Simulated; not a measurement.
# Hg2Ru: one candidate structure

Aim: relax Hg2Ru from this start, cubic Laves (C15) type (Fd-3m, No. 227), and see where it ends.

Method: DFT PBE, scalar-relativistic, plane waves, PAW.

## 1. The structure to begin with

The structure is cubic, space group Fd-3m (No. 227). Conventional cell: a = 7.986 Å, b = 7.986 Å, c = 7.986 Å, α = 90.00°, β = 90.00°, γ = 90.00°. Around Hg (site symmetry -3m) lie 6 Hg at 2.82 Å. Around Ru (site symmetry -43m) lie 12 Hg at 3.31 Å and 4 Ru at 3.46 Å.

Structure file:

```
CELL_PARAMETERS angstrom
0.00000 3.99293 3.99293
3.99293 0.00000 3.99293
3.99293 3.99293 0.00000
ATOMIC_POSITIONS crystal
Hg 0.62500 0.62500 0.62500
Hg 0.12500 0.62500 0.62500
Hg 0.62500 0.62500 0.12500
Hg 0.62500 0.12500 0.62500
Ru 0.00000 0.00000 0.00000
Ru 0.25000 0.25000 0.25000
```

## 2. A first look at the start

File input.yaml:

```yaml
crystal:
  lattice:
    - [0.0, 3.9929267014, 3.9929267014]
    - [3.9929267014, 0.0, 3.9929267014]
    - [3.9929267014, 3.9929267014, 0.0]
  atoms:
    - { symbol: Hg, position: [0.625, 0.625, 0.625] }
    - { symbol: Hg, position: [0.125, 0.625, 0.625] }
    - { symbol: Hg, position: [0.625, 0.625, 0.125] }
    - { symbol: Hg, position: [0.625, 0.125, 0.625] }
    - { symbol: Ru, position: [0.0, 0.0, 0.0] }
    - { symbol: Ru, position: [0.25, 0.25, 0.25] }
basis:
  ecutwfc: 420
kpoints:
  mp_grid: { grid: [4, 4, 4] }
hamiltonian:
  xc: pbe
scf:
  occupations: { method: gaussian, width: 0.1 }
  lower_state_search: "off"
output:
  forces: true
  stress: true
  eigenvalues: true
```

Launch:

```
$ dft run input.yaml --threads 1 --pin off --max-ram 2560MiB --backend cpu --events-out ev --progress --plain --runs-dir out
```

Log (excerpt; [...] marks lines left out):

```text
[...]
SCF converged after 7 iterations
Free energy (F): -67004.615331 eV
[...]
E sigma→0 (E₀):  -67004.587175 eV
Entropy (-TS):   -0.056311 eV (-9.385 meV/atom)
Fermi energy:    15.716227 eV
[...]
--- Forces (eV/Å), atoms counted from 1 ---
  atom   1  Hg     0.00000000    -0.00000000    -0.00000000
  atom   2  Hg     0.00000000    -0.00000000     0.00000000
  atom   3  Hg     0.00000000    -0.00000000     0.00000000
  atom   4  Hg     0.00000000    -0.00000000     0.00000000
  atom   5  Ru     0.00000000    -0.00000000     0.00000000
  atom   6  Ru     0.00000000     0.00000000    -0.00000000
[...]
--- Stress (GPa, compression-positive) ---
       -5.973474       0.000000       0.000000
        0.000000      -5.973474       0.000000
        0.000000       0.000000      -5.973474
  P = ⅓ Tr σ = -5.9735 GPa (-59.735 kbar)
--- Band table (eV; the first three rows and the last of 8) ---
[...]
```

Wall time 3.6 s (1 thread of Arm Neoverse V2, shared host); peak memory 0.39 GiB.

Read-out: pressure -6.0 GPa, largest force 0.00 eV/Å, gap on this mesh none (metal). Stress or forces are large, so a loose relaxation on a coarse mesh comes first.

## 3. A loose first relaxation

Changes to input.yaml since step 2:

```diff
@@ -25 +25,6 @@
   eigenvalues: true
+relax:
+  adjacent_minimum: "off"
+  f_tol: 0.04
+  max_steps: 70
+  cell: { stress_tol: 0.4 }
```

Launch:

```
$ dft run input.yaml --threads 1 --pin off --max-ram 2560MiB --backend cpu --events-out ev --progress --plain --runs-dir out
```

Log:

```text
Warning: RAYON_NUM_THREADS=1 ignored (pool sized by the plan → 1); use --threads N
Engine: dft, aarch64-unknown-linux-gnu
Pseudopotentials: kind: paw
Pseudopotential: Hg, paw, valence charge 20, recommended cutoff 420 eV (normal), Hg.paw
Pseudopotential: Ru, paw, valence charge 16, recommended cutoff 420 eV (normal), Ru.paw
Functional definition: PBE
  parameter kappa = 0.804
  parameter beta = 0.06672455060314922
  exchange = pbe_x(kappa = kappa, mu = beta*pi^2/3)
  correlation = pbe_c(beta = beta)
Crystal: 6 atoms, lattice volume = 127.322 Å³
Basis set: ecut = 420 eV, 2445 PW (Γ), exchange–correlation on 80×80×80 points (8 copies of the dense FFT grid, shifted against one another)
Bands: 68, of which v1, the nominal top of the filled ones, is band 56 counted from 1 (55 counted from 0)
Symmetry: 48 space group operations
Space group: Fd-3m (ITA 227), of the structure as read, at distance tolerance 5.0e-5 Å
k-points: 8 of 64
Non-local potential: Hg, projectors of the file, l = 0: 3, l = 1: 2, l = 2: 2, l = 3: 1
Non-local potential: Ru, projectors of the file, l = 0: 3, l = 1: 2, l = 2: 2, l = 3: 1
PAW form: soft (Blöchl's): semilocal exchange-correlation on the pseudo side does not see the compensation charge
PAW one-centre angular grid: Hg, 590 points (default); XC on 64 Gauss nodes
PAW one-centre angular grid: Ru, 590 points (default); XC on 64 Gauss nodes
Initial density: superposition of atomic densities (neutral atoms: chi_scale 0, normalization atom), corrected by the library's trained network
Initial wavefunctions: pseudopotential atomic-orbital guess
Functional: x = pbe(κ = 0.804, μ = 0.2195149727645171), c = pbe(β = 0.06672455060314922)
SCF iter   1: F=—  HF=-67004.633359 eV  |F-HF|=—  |Δ(HF+E_count)|=         —  Δρ=7.00e-3  dr2=1.84e-1  ethr=1.77e-3  ⟨swp⟩=5.9  Hψ=1872  notcnv=0  defer=5
preconditioner: auto → Kerker (q_TF=auto, 2.671 Å⁻¹)  [metal: Δε(μ)=0.038 eV  Ē_g=9.487 eV  σ=0.100 eV  W_gap=0.21  n_scr=50 (ndim 8)  ℏωp=26.3 eV  f_vac=0.000  D(μ)=10.84/eV (n_scr^D=136)]
SCF iter   2: F=—  HF=-67004.623294 eV  |F-HF|=—  |Δ(HF+E_count)|=   1.01e-2  Δρ=3.73e-3  dr2=6.23e-2  ethr=1.64e-4  ⟨swp⟩=1.0  Hψ=632  notcnv=0  defer=7
SCF iter   3: F=—  HF=-67004.615692 eV  |F-HF|=—  |Δ(HF+E_count)|=   7.60e-3  Δρ=7.89e-4  dr2=1.33e-3  ethr=5.56e-5  ⟨swp⟩=1.6  Hψ=518  notcnv=0  defer=7
SCF iter   4: F=—  HF=-67004.615375 eV  |F-HF|=—  |Δ(HF+E_count)|=   3.17e-4  Δρ=2.58e-4  dr2=2.25e-4  ethr=1.19e-6  ⟨swp⟩=2.0  Hψ=921  notcnv=0  defer=7
SCF iter   5: F=—  HF=-67004.615343 eV  |F-HF|=—  |Δ(HF+E_count)|=   3.22e-5  Δρ=6.93e-5  dr2=6.90e-6  ethr=2.01e-7  ⟨swp⟩=2.0  Hψ=662  notcnv=0  defer=7
SCF iter   6: F=—  HF=-67004.615331 eV  |F-HF|=—  |Δ(HF+E_count)|=   1.20e-5  Δρ=2.79e-5  dr2=2.03e-6  ethr=6.16e-9  ⟨swp⟩=2.4  Hψ=776  notcnv=0  defer=7
SCF iter   7: F=-67004.615331 eV  HF=-67004.615331 eV  |F-HF|=5.72e-9  |Δ(HF+E_count)|=   7.56e-8  Δρ=3.32e-6  dr2=1.53e-8  ethr=8.93e-11  ⟨swp⟩=7.9  Hψ=2592  notcnv=0
SCF 1 converged in 7 iterations: F = -67004.615331 eV  dr2 = 1.53e-8
relax step   1: F+E_penalty+E_count = -67004.61533059 eV  Δ(F+E_penalty+E_count) = +0.000e0 eV  max|allowed force component| = 5.397e-18 eV/Å  Δτ_max = 0.0000 Å  P = -5.973 GPa  Ω = 127.322 Å³  (7 SCF iters, dr2 threshold 1.00e-7 eV, accepted)
Crystal: 6 atoms, lattice volume = 111.807 Å³
Basis set: ecut = 420 eV, 2133 PW (Γ), exchange–correlation on 80×80×80 points (8 copies of the dense FFT grid, shifted against one another)
Initial density: handed on by an earlier stage of this run
Initial wavefunctions: those handed on with the density
iter 1 solved again at ethr=1.28e-4 eV; its pass at ethr=3.10e-3 eV (dr2=1.43e-1 eV) is discarded
SCF iter   1: F=—  HF=-67004.684832 eV  |F-HF|=—  |Δ(HF+E_count)|=         —  Δρ=7.77e-3  dr2=1.48e-1  ethr=1.28e-4  ⟨swp⟩=1.8  Hψ=2274  notcnv=0
preconditioner: auto → Kerker (q_TF=auto, 2.729 Å⁻¹)  [metal: Δε(μ)=0.013 eV  Ē_g=10.288 eV  σ=0.100 eV  W_gap=0.07  n_scr=50 (ndim 8)  ℏωp=28.1 eV  f_vac=0.000  D(μ)=8.81/eV (n_scr^D=112)]
SCF iter   2: F=—  HF=-67004.659802 eV  |F-HF|=—  |Δ(HF+E_count)|=   2.50e-2  Δρ=4.67e-3  dr2=6.24e-2  ethr=1.28e-4  ⟨swp⟩=1.0  Hψ=544  notcnv=0
SCF iter   3: F=—  HF=-67004.643260 eV  |F-HF|=—  |Δ(HF+E_count)|=   1.65e-2  Δρ=1.28e-3  dr2=3.11e-3  ethr=5.57e-5  ⟨swp⟩=2.0  Hψ=743  notcnv=0
SCF iter   4: F=—  HF=-67004.642600 eV  |F-HF|=—  |Δ(HF+E_count)|=   6.60e-4  Δρ=2.31e-4  dr2=7.69e-5  ethr=2.77e-6  ⟨swp⟩=2.4  Hψ=901  notcnv=0
SCF iter   5: F=—  HF=-67004.642601 eV  |F-HF|=—  |Δ(HF+E_count)|=   8.35e-7  Δρ=6.67e-5  dr2=5.03e-6  ethr=6.87e-8  ⟨swp⟩=2.1  Hψ=836  notcnv=0
SCF iter   6: F=-67004.642600 eV  HF=-67004.642600 eV  |F-HF|=2.55e-8  |Δ(HF+E_count)|=   1.98e-7  Δρ=1.64e-5  dr2=2.71e-7  ethr=5.36e-10  ⟨swp⟩=6.6  Hψ=2415  notcnv=0
SCF 2 converged in 6 iterations: F = -67004.642600 eV  dr2 = 2.71e-7
relax step   2: F+E_penalty+E_count = -67004.64260037 eV  Δ(F+E_penalty+E_count) = -2.727e-2 eV  max|allowed force component| = 1.870e-17 eV/Å  Δτ_max = 0.0000 Å  P = +7.572 GPa  Ω = 111.807 Å³  energy of the carried Pulay correction = +5.470e-3 eV  (6 SCF iters, dr2 threshold 6.00e-7 eV, accepted)
Crystal: 6 atoms, lattice volume = 119.980 Å³
Basis set: ecut = 420 eV, 2397 PW (Γ), exchange–correlation on 80×80×80 points (8 copies of the dense FFT grid, shifted against one another)
iter 1 solved again at ethr=4.83e-5 eV; its pass at ethr=3.10e-3 eV (dr2=5.41e-2 eV) is discarded
SCF iter   1: F=—  HF=-67004.802715 eV  |F-HF|=—  |Δ(HF+E_count)|=         —  Δρ=4.29e-3  dr2=5.66e-2  ethr=4.83e-5  ⟨swp⟩=2.0  Hψ=2437  notcnv=0
preconditioner: auto → Kerker (q_TF=auto, 2.697 Å⁻¹)  [metal: Δε(μ)=0.030 eV  Ē_g=9.905 eV  σ=0.100 eV  W_gap=0.17  n_scr=50 (ndim 8)  ℏωp=27.1 eV  f_vac=0.000  D(μ)=9.85/eV (n_scr^D=112)]
SCF iter   2: F=—  HF=-67004.793998 eV  |F-HF|=—  |Δ(HF+E_count)|=   8.72e-3  Δρ=2.57e-3  dr2=2.32e-2  ethr=4.83e-5  ⟨swp⟩=1.0  Hψ=544  notcnv=0
SCF iter   3: F=—  HF=-67004.788109 eV  |F-HF|=—  |Δ(HF+E_count)|=   5.89e-3  Δρ=7.28e-4  dr2=1.16e-3  ethr=2.07e-5  ⟨swp⟩=2.1  Hψ=739  notcnv=0
SCF iter   4: F=—  HF=-67004.787847 eV  |F-HF|=—  |Δ(HF+E_count)|=   2.62e-4  Δρ=1.48e-4  dr2=3.10e-5  ethr=1.03e-6  ⟨swp⟩=2.1  Hψ=664  notcnv=0
SCF iter   5: F=—  HF=-67004.787841 eV  |F-HF|=—  |Δ(HF+E_count)|=   5.93e-6  Δρ=4.61e-5  dr2=2.57e-6  ethr=2.77e-8  ⟨swp⟩=2.2  Hψ=788  notcnv=0
SCF iter   6: F=-67004.787841 eV  HF=-67004.787841 eV  |F-HF|=7.16e-8  |Δ(HF+E_count)|=   1.26e-7  Δρ=9.98e-6  dr2=1.52e-7  ethr=5.36e-10  ⟨swp⟩=6.2  Hψ=2356  notcnv=0
SCF 3 converged in 6 iterations: F = -67004.787841 eV  dr2 = 1.52e-7
relax step   3: F+E_penalty+E_count = -67004.78784060 eV  Δ(F+E_penalty+E_count) = -1.452e-1 eV  max|allowed force component| = 3.065e-17 eV/Å  Δτ_max = 0.0000 Å  P = -1.081 GPa  Ω = 119.980 Å³  energy of the carried Pulay correction = +2.503e-3 eV  (6 SCF iters, dr2 threshold 6.00e-7 eV, accepted)
Crystal: 6 atoms, lattice volume = 118.895 Å³
Basis set: ecut = 420 eV, 2277 PW (Γ), exchange–correlation on 80×80×80 points (8 copies of the dense FFT grid, shifted against one another)
iter 1 solved again at ethr=4.49e-7 eV; its pass at ethr=3.10e-3 eV (dr2=5.03e-4 eV) is discarded
SCF iter   1: F=—  HF=-67004.792673 eV  |F-HF|=—  |Δ(HF+E_count)|=         —  Δρ=5.56e-4  dr2=8.20e-4  ethr=4.49e-7  ⟨swp⟩=2.0  Hψ=2180  notcnv=0
eigensolver tolerance schedule calibrated: the retry pair's looser diagonalisation under-reported the residual by θ = 0.39 (0.10/decade); ethr = c·dr2/N_el runs at the constant in force after the calibration composes with the one it found (an armed cap, an earlier calibration), c = 9.9e-2
preconditioner: auto → Kerker (q_TF=auto, 2.701 Å⁻¹)  [metal: Δε(μ)=0.026 eV  Ē_g=9.906 eV  σ=0.100 eV  W_gap=0.15  n_scr=50 (ndim 8)  ℏωp=27.2 eV  f_vac=0.000  D(μ)=9.73/eV (n_scr^D=112)]
SCF iter   2: F=—  HF=-67004.792536 eV  |F-HF|=—  |Δ(HF+E_count)|=   1.37e-4  Δρ=3.24e-4  dr2=3.29e-4  ethr=4.49e-7  ⟨swp⟩=1.1  Hψ=545  notcnv=0
SCF iter   3: F=—  HF=-67004.792446 eV  |F-HF|=—  |Δ(HF+E_count)|=   9.04e-5  Δρ=9.12e-5  dr2=2.15e-5  ethr=2.91e-7  ⟨swp⟩=2.1  Hψ=723  notcnv=0
SCF iter   4: F=—  HF=-67004.792440 eV  |F-HF|=—  |Δ(HF+E_count)|=   5.33e-6  Δρ=2.26e-5  dr2=6.38e-7  ethr=1.90e-8  ⟨swp⟩=2.0  Hψ=727  notcnv=0
iter 5 did not close the SCF: its close was put off for the readings that it lacked (scf_convergence_deferred on its scf_iter line)
SCF iter   5: F=-67004.792440 eV  HF=-67004.792440 eV  |F-HF|=2.26e-8  |Δ(HF+E_count)|=   9.55e-8  Δρ=6.41e-6  dr2=5.01e-8  ethr=5.63e-10  ⟨swp⟩=2.0  Hψ=886  notcnv=0
SCF iter   6: F=-67004.792440 eV  HF=-67004.792440 eV  |F-HF|=5.53e-10  |Δ(HF+E_count)|=   2.15e-9  Δρ=1.24e-6  dr2=1.89e-9  ethr=4.42e-11  ⟨swp⟩=2.0  Hψ=1623  notcnv=0
SCF 4 converged in 6 iterations: F = -67004.792440 eV  dr2 = 1.89e-9
relax step   4: F+E_penalty+E_count = -67004.79244025 eV  Δ(F+E_penalty+E_count) = -4.600e-3 eV  max|allowed force component| = 3.335e-17 eV/Å  Δτ_max = 0.0000 Å  P = -0.155 GPa  Ω = 118.895 Å³  energy of the carried Pulay correction = +2.885e-3 eV  (6 SCF iters, dr2 threshold 6.00e-7 eV, accepted)
Initial wavefunctions: pseudopotential atomic-orbital guess (no wavefunctions were taken with the density)
iter 1 solved again at ethr=1.66e-7 eV; its pass at ethr=3.10e-3 eV (dr2=1.86e-4 eV) is discarded
SCF iter   1: F=—  HF=-67004.789077 eV  |F-HF|=—  |Δ(HF+E_count)|=         —  Δρ=2.05e-4  dr2=8.63e-6  ethr=1.66e-7  ⟨swp⟩=3.0  Hψ=3312  notcnv=0
preconditioner: auto → Kerker (q_TF=auto, 2.701 Å⁻¹)  [metal: Δε(μ)=0.027 eV  Ē_g=9.913 eV  σ=0.100 eV  W_gap=0.15  n_scr=50 (ndim 8)  ℏωp=27.2 eV  f_vac=0.000  D(μ)=9.73/eV (n_scr^D=112)]
SCF iter   2: F=—  HF=-67004.789061 eV  |F-HF|=—  |Δ(HF+E_count)|=   1.61e-5  Δρ=1.06e-4  dr2=2.08e-6  ethr=7.71e-9  ⟨swp⟩=2.4  Hψ=944  notcnv=0
SCF iter   3: F=—  HF=-67004.789063 eV  |F-HF|=—  |Δ(HF+E_count)|=   1.40e-6  Δρ=1.32e-5  dr2=5.65e-8  ethr=1.86e-9  ⟨swp⟩=2.5  Hψ=1040  notcnv=0
iter 4 did not close the SCF: its close was put off for the readings that it lacked (scf_convergence_deferred on its scf_iter line)
SCF iter   4: F=-67004.789063 eV  HF=-67004.789063 eV  |F-HF|=1.35e-9  |Δ(HF+E_count)|=   2.15e-8  Δρ=8.29e-7  dr2=2.02e-9  ethr=5.05e-11  ⟨swp⟩=2.0  Hψ=765  notcnv=0
iter 5 did not close the SCF: its close was put off for the readings that it lacked (scf_convergence_deferred on its scf_iter line)
SCF iter   5: F=-67004.789063 eV  HF=-67004.789063 eV  |F-HF|=1.60e-10  |Δ(HF+E_count)|=  1.02e-10  Δρ=2.47e-7  dr2=1.96e-10  ethr=1.81e-12  ⟨swp⟩=2.0  Hψ=650  notcnv=0
SCF iter   6: F=-67004.789063 eV  HF=-67004.789063 eV  |F-HF|=4.37e-11  |Δ(HF+E_count)|=  4.37e-11  Δρ=8.67e-8  dr2=1.21e-11  ethr=1.00e-12  ⟨swp⟩=2.0  Hψ=1514  notcnv=0
SCF 5 converged in 6 iterations: F = -67004.789063 eV  dr2 = 1.21e-11
relax step   5: F+E_penalty+E_count = -67004.78906275 eV  Δ(F+E_penalty+E_count) = +3.378e-3 eV  max|allowed force component| = 3.026e-17 eV/Å  Δτ_max = 0.0000 Å  P = -0.139 GPa  Ω = 118.895 Å³  stress off target by 1.39e-1 GPa  SCF on the basis re-selected at this cell (its energy is not comparable with the rows above)  (6 SCF iters)
basis re-selected at this cell: Δ(F+E_penalty+E_count) = +3.378e-3 eV, ΔP = +0.016 GPa vs the last step (what re-selecting the basis moved, of the pressure what is left beyond the Pulay correction that the steps carried, after the strain that the cell walked since its last selection, with what the two solves' SCF thresholds leave and, on support functions, any second-order correction that the steps lacked; it is no measure of the basis error at this ecutwfc). This SCF's stress stands 1.39e-1 GPa from its target on what of the cell is left free (relax.cell.stress_tol is 4.00e-1 GPa) and its largest allowed force component is 3.03e-17 eV/Å (relax.f_tol is 4.00e-2 eV/Å): within both
SCF converged after 6 iterations
Free energy (F): -67004.789063 eV
Harris-Foulkes:  -67004.789063 eV  (|F-HF|=4.37e-11)
Internal energy: -67004.740435 eV  (E = F + TS)
E sigma→0 (E₀):  -67004.764749 eV
Entropy (-TS):   -0.048627 eV (-8.105 meV/atom)
Fermi energy:    17.192325 eV
--- Per-component energies (eV) ---
  E_band       = -1672.507363
  E_kinetic    = 3440.247381
  E_local      = -12915.953388  (includes V_loc(G=0)·N_el)
  E_nonlocal   = 980.994262
  E_hartree    = 5274.657655
  E_xc         = -1259.238735
  E_vxc        = -1523.118027  (∫ρ·V_xc dr)
  E_paw        = -46697.857619  (= ΣΔE_a)
  E_vpaw       = -2203.996483  (= ΣTr[D̂ρ^β])
  E_aug_tail   = 0.003184  (compensation charges beyond the density's cutoff)
  E_ewald      = -15827.593176
  E_smearing   = -0.048627  (= −TS)
  E_closure    = 0.000000  (closes the sum)
  Σ components = -67004.789063   (vs F -67004.789063, Δ=0.00e0)
--- Forces (eV/Å), atoms counted from 1 ---
  atom   1  Hg    -0.00000000     0.00000000    -0.00000000
  atom   2  Hg    -0.00000000     0.00000000    -0.00000000
  atom   3  Hg    -0.00000000     0.00000000    -0.00000000
  atom   4  Hg    -0.00000000     0.00000000    -0.00000000
  atom   5  Ru    -0.00000000    -0.00000000    -0.00000000
  atom   6  Ru     0.00000000     0.00000000     0.00000000
  max |Σ_I F_I| component: 4.63e-18 eV/Å
--- Stress (GPa, compression-positive) ---
       -0.138656       0.000000       0.000000
        0.000000      -0.138656       0.000000
        0.000000       0.000000      -0.138656
  P = ⅓ Tr σ = -0.1387 GPa (-1.387 kbar)
--- Band table (eV; the first three rows and the last of 8) ---
  k-point 0: bands = ["-98.2159", "-98.2055", "-98.2055", "-98.2055", "-54.5821", "-54.5772", "-46.9138", "-46.7503", "-46.7503", "-46.7503", "-46.6383", "-46.6383", "-46.6006", "-46.6006", "-46.6006", "-46.5651", "-46.5651", "-46.5651", "-24.6003", "-24.6003", "-24.6003", "-24.5749", "-24.5749", "-24.5749", "5.9195", "7.8485", "7.8485", "7.8485", "8.4786", "8.4786", "8.5552", "9.1431", "9.1431", "9.1431", "10.5898", "10.5898", "10.5898", "10.6454", "10.6454", "10.6454", "10.6678", "10.6678", "11.8933", "11.8933", "11.8933", "15.0932", "15.0932", "15.2139", "15.2800", "15.2800", "15.2800", "15.8405", "15.8405", "15.8405", "17.1984", "17.1984", "19.1017", "19.1017", "19.1017", "19.3695", "19.3695", "19.3695", "20.0049", "22.3546", "22.4033", "22.4033", "23.2233", "23.2233"]
  k-point 1: bands = ["-98.2149", "-98.2066", "-98.2055", "-98.2055", "-54.5816", "-54.5778", "-46.8943", "-46.7578", "-46.7451", "-46.7451", "-46.6335", "-46.6335", "-46.6131", "-46.6023", "-46.6023", "-46.5735", "-46.5735", "-46.5651", "-24.6013", "-24.6013", "-24.5992", "-24.5761", "-24.5739", "-24.5739", "6.3025", "7.9804", "8.0712", "8.0712", "8.6664", "8.6664", "8.8989", "9.1765", "9.3128", "9.3128", "10.1125", "10.3122", "10.3122", "10.5793", "10.6064", "10.6064", "10.6310", "10.6310", "11.1865", "11.1865", "11.8932", "12.8059", "15.1235", "15.1566", "15.1566", "15.5875", "15.5875", "15.8909", "15.8909", "16.7591", "17.1422", "17.1422", "17.7258", "18.6998", "18.6998", "19.7019", "19.7019", "20.4825", "21.2719", "21.6562", "21.6562", "23.3425", "25.4856", "25.5626"]
  k-point 2: bands = ["-98.2133", "-98.2081", "-98.2055", "-98.2055", "-54.5809", "-54.5785", "-46.8697", "-46.7702", "-46.7398", "-46.7398", "-46.6258", "-46.6247", "-46.6247", "-46.6076", "-46.6076", "-46.5824", "-46.5824", "-46.5650", "-24.6022", "-24.6022", "-24.5982", "-24.5772", "-24.5730", "-24.5730", "6.7534", "8.2443", "8.2443", "8.4053", "9.0092", "9.2286", "9.3258", "9.3258", "9.5063", "9.5063", "9.9131", "9.9131", "10.1004", "10.1004", "10.1516", "10.5687", "10.5896", "10.5896", "10.5960", "10.6943", "10.6943", "11.8931", "15.1793", "15.1793", "15.4726", "15.7296", "15.7296", "16.1894", "16.1894", "16.2421", "17.1700", "17.1700", "17.3359", "18.4994", "18.4994", "18.9425", "18.9425", "21.1271", "22.1067", "23.6771", "23.6771", "24.5437", "24.5437", "24.8719"]
  k-point 7: bands = ["-98.2107", "-98.2107", "-98.2055", "-98.2055", "-54.5797", "-54.5797", "-46.8223", "-46.8223", "-46.7292", "-46.7292", "-46.6305", "-46.6305", "-46.6140", "-46.6140", "-46.5933", "-46.5933", "-46.5810", "-46.5810", "-24.6044", "-24.6044", "-24.5876", "-24.5876", "-24.5709", "-24.5709", "7.7919", "7.7919", "8.4931", "8.4931", "9.1316", "9.1316", "9.1592", "9.1592", "9.6824", "9.6824", "9.7540", "9.7540", "10.0736", "10.0736", "10.2769", "10.2769", "10.5139", "10.5139", "10.6396", "10.6396", "11.2733", "11.2733", "13.6241", "13.6241", "15.8920", "15.8920", "16.0528", "16.0528", "16.7462", "16.7462", "16.9965", "16.9965", "17.0039", "17.0039", "19.7616", "19.7616", "20.0688", "20.0688", "24.0862", "24.0862", "25.0543", "25.0543", "25.7787", "25.7787"]
--- Relaxed structure (4 steps of the walk, 4 accepted, 1 SCFs on fresh bases) ---
  F+E_penalty+E_count = -67004.78906275 eV   max|allowed force component| = 3.026e-17 eV/Å   (the final SCF, on the basis selected at the relaxed cell)
  cell:  # Å, volume = 118.8950 Å³
    - [5.095372032895588e-35, 3.9028142629308715, 3.9028142629308715]
    - [3.902814262930872, -3.630452573438108e-34, 3.9028142629308715]
    - [3.902814262930872, 3.9028142629308715, 6.225907702694298e-34]
  atoms:
    - { symbol: Hg, position: [0.6249999999999999, 0.6250000000000001, 0.625] }
    - { symbol: Hg, position: [0.125, 0.6250000000000001, 0.6250000000000002] }
    - { symbol: Hg, position: [0.625, 0.625, 0.12500000000000022] }
    - { symbol: Hg, position: [0.625, 0.12500000000000017, 0.625] }
    - { symbol: Ru, position: [-9.588509777104493e-34, 6.088856531747177e-34, 5.583859310887382e-34] }
    - { symbol: Ru, position: [0.25, 0.25, 0.25] }
```

Run time: 20 s. Hardware: 1 thread of Arm Neoverse V2, shared host; peak memory 0.4 GiB.

Step by step:

| step | E - E(step 1) (eV/cell) | largest force component (eV/Å) | pressure (GPa) | volume (Å³) |
| --- | --- | --- | --- | --- |
| 1 | 0.0000 | 0.0000 | -5.97 | 127.32 |
| 2 | -0.0273 | 0.0000 | 7.57 | 111.81 |
| 3 | -0.1725 | 0.0000 | -1.08 | 119.98 |
| 4 | -0.1771 | 0.0000 | -0.15 | 118.89 |
| 5 | -0.1737 | 0.0000 | -0.14 | 118.89 |

Step 1 is the start. Step 5 repeats the geometry before it on a plane-wave basis chosen anew for that cell, so its energy need not be comparable with the rows above.

Lengths and angles in the start's conventional setting:

|  | before | after | change |
| --- | --- | --- | --- |
| a (Å) | 7.986 | 7.806 | -2.3 % |
| b (Å) | 7.986 | 7.806 | -2.3 % |
| c (Å) | 7.986 | 7.806 | -2.3 % |
| volume (Å³/atom) | 21.22 | 19.82 | -6.6 % |
| shortest distance (Å) | 2.823 | 2.760 | -2.3 % |
| space group (0.01 Å) | Fd-3m | Fd-3m | same |

Forces and stress were held to the start's 48 operations: a distortion of lower symmetry was not tested.

(Continued in part 2 of 2.)
